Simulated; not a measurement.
# AlAg: a listed cell, distorted in several ways

Aim: see how energy, forces, stress and gap of AlAg answer to further strains and shifts, distortions that keep the symmetry, other functionals. Nothing is relaxed unless a step says so.

Method: DFT PBEsol, scalar-relativistic, plane waves, PAW.

1 further run of the same task is left out (set aside as unsound or not needed).

### 1 The structure to begin with

Symmetry: R-3m, No. 166, trigonal system. Conventional cell: a = 2.975 Å, b = 2.975 Å, c = 26.884 Å, α = 90.00°, β = 90.00°, γ = 120.00°. Around Al (site symmetry 3m) lie 3 Ag at 2.76 Å and 9 Al at 2.80 to 2.98 Å. Around Ag (site symmetry 3m) lie 3 Al at 2.76 Å and 9 Ag at 2.96 to 2.98 Å.

Structure file:

```
Al Ag
1.0
     1.48772    0.85894    8.96131
    -1.48772    0.85894    8.96131
     0.00000   -1.71787    8.96131
Al Ag
2 2
Cartesian
  0.0000 0.0000 10.0699
  0.0000 0.0000 16.8140
  0.0000 0.0000 23.6095
  0.0000 0.0000 3.2745
```

The structure comes from the Crystallography Open Database.

### 2 Functional and cell changed: PBE

What differs from the listed cell: strain xx, yy, zz, yz, xz, xy = +0.8, +0.8, +6.8, +0.0, +0.0, +0.0 %; atoms moved by 0.10 Å root mean square, at most 0.13 Å.

Contents of input.yaml:

```yaml
crystal:
  lattice:
    - [1.4990295892, 0.8654651369, 9.567094556]
    - [-1.4990295892, 0.8654651369, 9.567094556]
    - [0.0, -1.7309302738, 9.567094556]
  atoms:
    - { symbol: Al, position: [0.369570329, 0.369570329, 0.369570329] }
    - { symbol: Al, position: [0.630429671, 0.630429671, 0.630429671] }
    - { symbol: Ag, position: [0.8765642921, 0.8765642921, 0.8765642921] }
    - { symbol: Ag, position: [0.1234357079, 0.1234357079, 0.1234357079] }
basis:
  ecutwfc: 420
kpoints:
  mp_grid: { grid: [18, 18, 18] }
hamiltonian:
  xc: pbe
scf:
  occupations: { method: gaussian, width: 0.1 }
output:
  forces: true
  stress: true
  eigenvalues: true
```

The run is started by

```
$ dft run input.yaml --threads 1 --pin off --max-ram 1331MiB --backend cpu --events-out ev --progress --plain --runs-dir out
```

### 3 A change within the space group

Contents of input.yaml:

```yaml
crystal:
  lattice:
    - [1.4468551473, 0.8353422088, 9.5216607143]
    - [-1.4468551473, 0.8353422088, 9.5216607143]
    - [0.0, -1.6706844176, 9.5216607143]
  atoms:
    - { symbol: Al, position: [0.3865140788, 0.3865140788, 0.3865140788] }
    - { symbol: Al, position: [0.6134859212, 0.6134859212, 0.6134859212] }
    - { symbol: Ag, position: [0.883703685, 0.883703685, 0.883703685] }
    - { symbol: Ag, position: [0.116296315, 0.116296315, 0.116296315] }
basis:
  ecutwfc: 420
kpoints:
  mp_grid: { grid: [18, 18, 18] }
hamiltonian:
  xc: pbesol
scf:
  occupations: { method: gaussian, width: 0.1 }
output:
  forces: true
  stress: true
  eigenvalues: true
```

### 4 A distortion that keeps the symmetry

Contents of input.yaml:

```yaml
crystal:
  lattice:
    - [1.4723398405, 0.8500558033, 8.3309714546]
    - [-1.4723398405, 0.8500558033, 8.3309714546]
    - [0.0, -1.7001116065, 8.3309714546]
  atoms:
    - { symbol: Al, position: [0.3853289533, 0.3853289533, 0.3853289533] }
    - { symbol: Al, position: [0.6146710467, 0.6146710467, 0.6146710467] }
    - { symbol: Ag, position: [0.8857628361, 0.8857628361, 0.8857628361] }
    - { symbol: Ag, position: [0.1142371639, 0.1142371639, 0.1142371639] }
basis:
  ecutwfc: 420
kpoints:
  mp_grid: { grid: [18, 18, 18] }
hamiltonian:
  xc: pbesol
scf:
  occupations: { method: gaussian, width: 0.1 }
output:
  forces: true
  stress: true
  eigenvalues: true
  populations: true
```

Q: Predict the outcome of this session. Wanted: for each run, case; energy; pressure; largest force.

The runs gave:

| step | case | energy (meV/atom) | pressure (GPa) | largest force (eV/Å) | gap on the mesh (eV) |
| --- | --- | --- | --- | --- | --- |
| 2 | functional and cell changed: PBE | n/a | -5.1 | 1.14 | 0.00 |
| 3 | a change within the space group | +0.0 | 7.4 | 2.79 | 0.00 |
| 4 | a distortion that keeps the symmetry | +207.6 | 23.7 | 5.08 | 0.00 |

Energies are counted from step 3, with the smearing taken to zero. Other atoms or functionals have another zero of energy (n/a). A gap of 0.00 means none on the mesh at this level.

What this shows: Among the distorted cells of the listed formula and level the largest force, 5.08 eV/Å, comes in step 4, shared by 2 atoms. The distorted cells of the listed formula and level show no gap on the mesh.

Wall times with 4 atoms in the input: PBE single point, 58 s; PBEsol single point (2 runs), 57 to 63 s each. They ran on one thread (processor not recorded). This isn't a like-for-like benchmark. The program was a development build.
